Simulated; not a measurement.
# Monolayer GeH (chair type, a generated structure) with one adsorbed BH3 in a 2 × 2 cell: what a tunnelling microscope would see, part 4 of 4

Aim: relax monolayer GeH (chair type, a generated structure) with one adsorbed BH3 in a 2 × 2 cell, then simulate its STM images at several biases, and see how charge moves on adsorption.

DFT PBE+D3(BJ), scalar-relativistic, plane waves, PAW. Earlier steps stand in the parts before.

## (9) The slab alone, at its places under the adsorbate

File input.yaml:

```yaml
crystal:
  lattice:
    - [8.0911196304, 0.0, 0.0]
    - [-4.0455598152, 7.007115145, 0.0]
    - [0.0, 0.0, 22.008009413]
  atoms:
    - { symbol: Ge, position: [0.1664774666, 0.3330371066, 0.4967444819] }
    - { symbol: Ge, position: [0.16655964, 0.8335225334, 0.4967444819] }
    - { symbol: Ge, position: [0.6666666667, 0.3333333333, 0.497312391] }
    - { symbol: Ge, position: [0.6669628934, 0.83344036, 0.4967444819] }
    - { symbol: Ge, position: [0.333827963, 0.1669684497, 0.4631609508] }
    - { symbol: Ge, position: [0.3333333333, 0.6666666667, 0.4632921415] }
    - { symbol: Ge, position: [0.8330315503, 0.1668595133, 0.4631609508] }
    - { symbol: Ge, position: [0.8331404867, 0.666172037, 0.4631609508] }
    - { symbol: H, position: [0.1662616773, 0.3327336712, 0.5671426065] }
    - { symbol: H, position: [0.1664719939, 0.8337383227, 0.5671426065] }
    - { symbol: H, position: [0.6666666667, 0.3333333333, 0.5677130962] }
    - { symbol: H, position: [0.6672663288, 0.8335280061, 0.5671426065] }
    - { symbol: H, position: [0.3348562269, 0.1674581573, 0.3927161581] }
    - { symbol: H, position: [0.3333333333, 0.6666666667, 0.3928840057] }
    - { symbol: H, position: [0.8325418427, 0.1673980696, 0.3927161581] }
    - { symbol: H, position: [0.8326019304, 0.6651437731, 0.3927161581] }
basis:
  ecutwfc: 600.0
  fft_grid_basis: typed
kpoints:
  mp_grid: { grid: [6, 6, 1] }
hamiltonian:
  xc: pbe
  dispersion: d3bj
  pseudopotentials: { kind: paw }
scf:
  occupations: { method: gaussian, width: 0.05 }
output:
  forces: true
  eigenvalues: true
  write_density: true
  volumetric_format: npy
efield:
  axis: 3
  dipole_correction: true
  ramp_width: 0.04
```

Run with:

```bash
$ dft run input.yaml --threads 4 --pin off --max-ram 8847MiB --backend cpu --events-out ev --progress --plain --runs-dir out
```

Output:

```text
Warning: RAYON_NUM_THREADS=4 ignored (pool sized by the plan → 4); use --threads N
Engine: dft, aarch64-unknown-linux-gnu
Pseudopotentials: kind: paw
Pseudopotential: Ge, paw, valence charge 14, recommended cutoff 420 eV (normal), Ge.paw
Pseudopotential: H, paw, valence charge 1, recommended cutoff 420 eV (normal), H.paw
Functional definition: PBE
  parameter kappa = 0.804
  parameter beta = 0.06672455060314922
  exchange = pbe_x(kappa = kappa, mu = beta*pi^2/3)
  correlation = pbe_c(beta = beta)
Crystal: 16 atoms, lattice volume = 1247.753 Å³
Basis set: ecut = 600 eV, 41577 PW (Γ), exchange–correlation on 144×144×360 points (8 copies of the dense FFT grid, shifted against one another)
Bands: 76, of which v1, the nominal top of the filled ones, is band 60 counted from 1 (59 counted from 0)
Symmetry: 3 space group operations
Space group: P3 (ITA 143), of the structure as read, at distance tolerance 1.1e-4 Å
k-points: 8 of 36 (time reversal used)
Non-local potential: Ge, projectors of the file, l = 0: 2, l = 1: 2, l = 2: 3, l = 3: 1
Non-local potential: H, projectors of the file, l = 0: 2, l = 1: 1
PAW form: soft (Blöchl's): semilocal exchange-correlation on the pseudo side does not see the compensation charge
PAW one-centre angular grid: Ge, 590 points (default); XC on 64 Gauss nodes
PAW one-centre angular grid: H, 110 points (default); XC on 64 Gauss nodes
Initial density: superposition of atomic densities (neutral atoms: chi_scale 0, normalization atom), corrected by the library's trained network
Initial wavefunctions: pseudopotential atomic-orbital guess
Functional: x = pbe(κ = 0.804, μ = 0.2195149727645171), c = pbe(β = 0.06672455060314922)
SCF iter   1: F=—  HF=-34486.603137 eV  |F-HF|=—  |Δ(HF+E_count)|=         —  Δρ=7.60e-4  dr2=1.74e-2  ethr=1.77e-3  p=0.001 e·Å  D=9.48e-5 V/Å  ΔV_dip=-0.00 eV  dr2_dipole=8.90e-8  V_vac-E_F(+/−)=4.63/4.64 eV  ⟨swp⟩=7.2  Hψ=2533  notcnv=0  defer=8
efield: sawtooth ramp at fractional position 0.9602 (placed from the atoms, in the widest stretch of the axis that holds none; the zero of the levels goes with the place), width 0.0400; the density the first Hamiltonian is built on has a dipole p = 0.001 e·Å; the dipole correction subtracts the counter field D = 9.48e-5 V/Å, which shifts the + side's vacuum level by -0.00 eV against the − side's; the planar-averaged density in the ramp window peaks in size at 2.1e-6 e/Å³
preconditioner: auto → Resta (q_TF=auto, 1.847 Å⁻¹)  ε∞=1.5  [insulator: Δε(μ)=1.115 eV  Ē_g=9.092 eV  σ=0.050 eV  W_gap=1.00  n_scr=138 (ndim 8)  ℏωp=6.6 eV  f_vac=0.758  D(μ)=0.00/eV (n_scr^D=0)  ε∞_Penn≈1.5  vacuum switching on, ρ_ref=6.0e-3 e/Å³]
SCF iter   2: F=—  HF=-34486.601495 eV  |F-HF|=—  |Δ(HF+E_count)|=   1.64e-3  Δρ=4.01e-4  dr2=4.03e-3  ethr=1.45e-5  p=0.000 e·Å  D=3.90e-5 V/Å  ΔV_dip=-0.00 eV  dr2_dipole=1.01e-7  V_vac-E_F(+/−)=4.48/4.48 eV  ⟨swp⟩=2.0  Hψ=1212  notcnv=0  defer=75
SCF iter   3: F=—  HF=-34486.603261 eV  |F-HF|=—  |Δ(HF+E_count)|=   1.77e-3  Δρ=1.85e-4  dr2=6.07e-4  ethr=3.36e-6  p=0.001 e·Å  D=1.24e-4 V/Å  ΔV_dip=-0.00 eV  dr2_dipole=2.44e-7  V_vac-E_F(+/−)=4.40/4.40 eV  ⟨swp⟩=2.0  Hψ=1014  notcnv=0  defer=75
SCF iter   4: F=—  HF=-34486.603714 eV  |F-HF|=—  |Δ(HF+E_count)|=   4.53e-4  Δρ=7.83e-5  dr2=5.37e-5  ethr=5.06e-7  p=0.000 e·Å  D=4.26e-5 V/Å  ΔV_dip=-0.00 eV  dr2_dipole=9.89e-8  V_vac-E_F(+/−)=4.35/4.35 eV  ⟨swp⟩=2.0  Hψ=1004  notcnv=0  defer=75
SCF iter   5: F=—  HF=-34486.603662 eV  |F-HF|=—  |Δ(HF+E_count)|=   5.18e-5  Δρ=2.03e-5  dr2=1.22e-5  ethr=4.48e-8  p=0.002 e·Å  D=2.24e-4 V/Å  ΔV_dip=-0.00 eV  dr2_dipole=1.98e-6  V_vac-E_F(+/−)=4.34/4.35 eV  ⟨swp⟩=2.0  Hψ=1042  notcnv=0  defer=81
SCF iter   6: F=—  HF=-34486.603660 eV  |F-HF|=—  |Δ(HF+E_count)|=   2.26e-6  Δρ=1.13e-5  dr2=5.60e-6  ethr=1.02e-8  p=-0.000 e·Å  D=-2.89e-5 V/Å  ΔV_dip=0.00 eV  dr2_dipole=9.90e-7  V_vac-E_F(+/−)=4.35/4.35 eV  ⟨swp⟩=2.9  Hψ=1075  notcnv=0  defer=81
SCF iter   7: F=—  HF=-34486.603659 eV  |F-HF|=—  |Δ(HF+E_count)|=   1.24e-6  Δρ=2.83e-6  dr2=1.51e-7  ethr=4.67e-9  p=0.000 e·Å  D=6.15e-5 V/Å  ΔV_dip=-0.00 eV  dr2_dipole=1.83e-8  V_vac-E_F(+/−)=4.35/4.35 eV  ⟨swp⟩=3.0  Hψ=973  notcnv=0  defer=81
SCF iter   8: F=-34486.603659 eV  HF=-34486.603659 eV  |F-HF|=5.77e-9  |Δ(HF+E_count)|=   1.49e-7  Δρ=7.14e-7  dr2=4.40e-9  ethr=8.33e-11  p=0.001 e·Å  D=7.35e-5 V/Å  ΔV_dip=-0.00 eV  dr2_dipole=2.26e-10  V_vac-E_F(+/−)=4.35/4.35 eV  ⟨swp⟩=12.2  Hψ=2779  notcnv=0
SCF 1 converged in 8 iterations: F = -34486.603659 eV  dr2 = 4.40e-9
SCF converged after 8 iterations
Free energy (F): -34486.603659 eV
Harris-Foulkes:  -34486.603659 eV  (|F-HF|=5.77e-9)
Internal energy: -34486.603659 eV  (E = F + TS)
E sigma→0 (E₀):  -34486.603659 eV
Fermi energy:    -2.374672 eV
Dipole field:    D = 0.000082 V/Å  (p = 0.000562 e·Å, saw-weighted, corrected)
Work function:   Φ+ = 4.3460 eV   Φ− = 4.3478 eV
Levels:          The Fermi level and band energies are counted from a zero that moves with the ramp; work functions are not
--- Per-component energies (eV) ---
  E_band       = -2456.142452
  E_kinetic    = 993.140516
  E_local      = -85689.204224  (includes V_loc(G=0)·N_el)
  E_nonlocal   = 3368.542168
  E_hartree    = 40998.930897
  E_xc         = -671.500587
  E_vxc        = -602.949198  (∫ρ·V_xc dr)
  E_paw        = -16171.107797  (= ΣΔE_a)
  E_vpaw       = -2523.540431  (= ΣTr[D̂ρ^β])
  E_aug_tail   = 0.000037  (compensation charges beyond the density's cutoff)
  E_efield     = 0.000000  (sawtooth field / dipole correction)
  E_vefield    = 0.000038  (∫n·V_field dr)
  E_ewald      = 22685.939901
  E_disp       = -1.344569  (pairwise vdW)
  E_smearing   = -0.000000  (= −TS)
  E_closure    = 0.000000  (closes the sum)
  Σ components = -34486.603659   (vs F -34486.603659, Δ=0.00e0)
--- Forces (eV/Å), atoms counted from 1 ---
  atom   1  Ge    -0.00134952     0.01208936    -0.01246517
  atom   2  Ge     0.01114445    -0.00487596    -0.01246517
  atom   3  Ge    -0.00000000    -0.00000000    -0.02494250
  atom   4  Ge    -0.00979493    -0.00721340    -0.01246517
  atom   5  Ge    -0.00905374    -0.00736152     0.00219453
  atom   6  Ge    -0.00000000     0.00000000     0.00586087
  atom   7  Ge     0.01090213    -0.00416001     0.00219453
  atom   8  Ge    -0.00184839     0.01152153     0.00219453
  atom   9  H      0.00074631    -0.00154925     0.01398347
  atom  10  H     -0.00171484     0.00012830     0.01398347
  atom  11  H     -0.00000000    -0.00000000     0.00494965
  atom  12  H      0.00096853     0.00142095     0.01398347
  atom  13  H      0.00117984     0.00119479     0.00507765
  atom  14  H      0.00000000     0.00000000    -0.01233015
  atom  15  H     -0.00162464     0.00042438     0.00507765
  atom  16  H      0.00044479    -0.00161917     0.00507765
  max |Σ_I F_I| component: 9.07e-5 eV/Å
--- Band table (eV; the first three rows and the last of 8) ---
  k-point 0: bands = ["-26.9739", "-26.9739", "-26.9729", "-26.9451", "-26.9446", "-26.9446", "-26.9415", "-26.9415", "-26.8939", "-26.8936", "-26.8936", "-26.8721", "-26.8721", "-26.8460", "-26.8455", "-26.8455", "-26.8412", "-26.8131", "-26.8129", "-26.8129", "-26.7948", "-26.7449", "-26.7449", "-26.7445", "-26.7392", "-26.7392", "-26.7383", "-26.7093", "-26.7088", "-26.7088", "-26.6979", "-26.6979", "-26.6923", "-26.6923", "-26.6916", "-26.6820", "-26.6820", "-26.6562", "-26.6559", "-26.6559", "-14.0649", "-12.2149", "-12.2141", "-12.2141", "-10.6262", "-10.6262", "-10.6260", "-9.1615", "-6.5581", "-6.5541", "-6.5541", "-5.7300", "-5.7268", "-5.7268", "-5.4209", "-4.4436", "-4.4407", "-4.4407", "-2.9257", "-2.9257", "-1.8252", "-0.9655", "-0.9655", "-0.9591", "0.8561", "0.8600", "0.8600", "0.8616", "1.2223", "1.2223", "1.4617", "1.7766", "1.7766", "1.7783", "2.2210", "2.4108"]
  k-point 1: bands = ["-26.9803", "-26.9799", "-26.9720", "-26.9469", "-26.9454", "-26.9440", "-26.9379", "-26.9377", "-26.8933", "-26.8929", "-26.8886", "-26.8684", "-26.8664", "-26.8452", "-26.8427", "-26.8421", "-26.8418", "-26.8160", "-26.8127", "-26.8126", "-26.7933", "-26.7519", "-26.7516", "-26.7497", "-26.7399", "-26.7392", "-26.7373", "-26.7147", "-26.7103", "-26.7095", "-26.7037", "-26.7031", "-26.6929", "-26.6928", "-26.6854", "-26.6778", "-26.6770", "-26.6568", "-26.6516", "-26.6515", "-13.9934", "-12.4894", "-12.2400", "-12.2396", "-10.5675", "-10.5674", "-10.3165", "-9.1658", "-6.5365", "-6.5182", "-6.5163", "-5.7303", "-5.7278", "-5.6745", "-5.4253", "-4.7520", "-4.7497", "-4.3702", "-3.8039", "-3.0831", "-1.0217", "-0.9390", "-0.4485", "-0.4453", "0.9293", "0.9401", "0.9420", "0.9892", "1.0202", "1.4931", "1.6580", "1.7700", "1.8091", "1.8104", "2.3176", "2.4673"]
  k-point 2: bands = ["-26.9888", "-26.9885", "-26.9684", "-26.9533", "-26.9503", "-26.9483", "-26.9293", "-26.9290", "-26.8918", "-26.8913", "-26.8779", "-26.8635", "-26.8532", "-26.8456", "-26.8438", "-26.8323", "-26.8320", "-26.8245", "-26.8105", "-26.8105", "-26.7882", "-26.7703", "-26.7702", "-26.7628", "-26.7401", "-26.7393", "-26.7327", "-26.7183", "-26.7151", "-26.7121", "-26.7105", "-26.7098", "-26.6936", "-26.6935", "-26.6770", "-26.6731", "-26.6697", "-26.6589", "-26.6446", "-26.6446", "-13.7811", "-12.9828", "-12.2871", "-12.2868", "-10.4515", "-10.4509", "-9.7756", "-9.2081", "-6.3893", "-6.3871", "-6.3686", "-5.7801", "-5.7774", "-5.5668", "-5.4513", "-5.2652", "-5.2625", "-4.9354", "-4.1620", "-3.4440", "-0.8380", "-0.4848", "0.6386", "0.6396", "1.0953", "1.2134", "1.2145", "1.2299", "1.2869", "1.6913", "1.8657", "1.8664", "2.0406", "2.1615", "2.3924", "2.3929"]
  k-point 7: bands = ["-27.0002", "-26.9760", "-26.9729", "-26.9697", "-26.9441", "-26.9434", "-26.9430", "-26.9065", "-26.9063", "-26.8740", "-26.8721", "-26.8697", "-26.8407", "-26.8406", "-26.8393", "-26.8295", "-26.8280", "-26.8269", "-26.8024", "-26.8023", "-26.7970", "-26.7812", "-26.7806", "-26.7799", "-26.7534", "-26.7270", "-26.7266", "-26.7245", "-26.7195", "-26.7185", "-26.7176", "-26.7035", "-26.7035", "-26.6789", "-26.6785", "-26.6781", "-26.6585", "-26.6553", "-26.6526", "-26.6349", "-13.2388", "-13.2328", "-13.2294", "-11.3469", "-11.3451", "-9.5214", "-9.5126", "-9.5105", "-6.1732", "-5.9886", "-5.9853", "-5.9792", "-5.9790", "-5.9734", "-5.5782", "-5.5674", "-5.5606", "-4.5088", "-4.5030", "-4.4990", "0.8231", "0.8240", "0.8253", "0.8699", "0.8720", "0.8740", "1.4035", "1.5211", "1.5365", "1.5444", "1.6323", "1.6353", "2.3947", "2.4028", "2.4037", "2.5077"]
```

Run time: 38 s. Hardware: 4 threads of Arm Neoverse V1, shared host; peak memory 3.7 GiB.

From the log: gap on the mesh 1.10 eV.

## (10) The adsorbate layer alone

File input.yaml:

```yaml
crystal:
  lattice:
    - [8.0911196304, 0.0, 0.0]
    - [-4.0455598152, 7.007115145, 0.0]
    - [0.0, 0.0, 22.008009413]
  atoms:
    - { symbol: B, position: [0.3333333333, 0.6666666667, 0.6532729283] }
    - { symbol: H, position: [0.4267513206, 0.5893345001, 0.6535002769] }
    - { symbol: H, position: [0.4106654999, 0.8374168205, 0.6535002769] }
    - { symbol: H, position: [0.1625831795, 0.5732486794, 0.6535002769] }
basis:
  ecutwfc: 600.0
  fft_grid_basis: typed
kpoints:
  mp_grid: { grid: [6, 6, 1] }
hamiltonian:
  xc: pbe
  dispersion: d3bj
  pseudopotentials: { kind: paw }
scf:
  occupations: { method: gaussian, width: 0.05 }
output:
  forces: true
  eigenvalues: true
  write_density: true
  volumetric_format: npy
efield:
  axis: 3
  dipole_correction: true
  ramp_width: 0.04
```

Run with:

```bash
$ dft run input.yaml --threads 4 --pin off --max-ram 8847MiB --backend cpu --events-out ev --progress --plain --runs-dir out
```

Output (excerpt; [...] marks lines left out):

```text
Warning: RAYON_NUM_THREADS=4 ignored (pool sized by the plan → 4); use --threads N
[...]
Pseudopotentials: kind: paw
Pseudopotential: B, paw, valence charge 3, recommended cutoff 420 eV (normal), B.paw
Pseudopotential: H, paw, valence charge 1, recommended cutoff 420 eV (normal), H.paw
Functional definition: PBE
[...]
Crystal: 4 atoms, lattice volume = 1247.753 Å³
[...]
Levels:          The Fermi level and band energies are counted from a zero that moves with the ramp; work functions are not
[...]
--- Forces (eV/Å), atoms counted from 1 ---
  atom   1  B     -0.00000000    -0.00000000     0.05531881
  atom   2  H     -0.00370369     0.00187228    -0.01844047
  atom   3  H      0.00023041    -0.00414363    -0.01844047
  atom   4  H      0.00347328     0.00227135    -0.01844047
[...]
--- Band table (eV; the first three rows and the last of 8) ---
  k-point 0: bands = ["-12.4094", "-8.2945", "-8.2945", "-2.9118", "-0.4416", "0.2317", "0.3114"]
[...]
```

Run time: 6.1 s. Hardware: 4 threads of Arm Neoverse V1, shared host; peak memory 1.7 GiB.

From the log: gap on the mesh 5.38 eV.

## (11) Density difference of adsorption

Slab with adsorbate less slab and adsorbate layer alone, all at the adsorbed geometry (valence pseudo-densities).

Almost no charge crosses the mid-plane, and 0.04 electrons are displaced in all. The induced dipole is 0.00 e Å per cell along the outward normal.

The interaction energy at fixed geometry is −0.14 eV per adsorbate: physisorption. The top face's vacuum level stands 4.36 eV above the Fermi level with the adsorbate and 4.35 eV for the slab alone at the same geometry (+0.02 eV).

## (12) What came out

What follows sums up all 4 parts.

| quantity | value |
| --- | --- |
| vacuum level over zero bias, top face | 4.36 eV |
| gap of the slab on its mesh | 1.06 eV |
| corrugation at −0.80 V, tip 4.2 Å up | 2.3 Å |
| corrugation at +1.75 V, tip 4.0 Å up | 2.7 Å |
| interaction energy at fixed geometry | -0.14 eV |
| height of the adsorbate over the top atom | 1.88 Å |

**Reading.** At −0.80 V the brightest spots lie over the B atom of the adsorbate; the darkest points are over the top H atoms away from the adsorbate. At +1.75 V the brightest spots lie over the B atom of the adsorbate; the darkest points are over hollow sites. The interaction energy at fixed geometry is −0.14 eV per adsorbate: physisorption. The model has an s-wave tip and no tip-sample forces.

These are semilocal Kohn-Sham gaps, which aren't the measured quantity. Such gaps usually fall short of the measured ones.
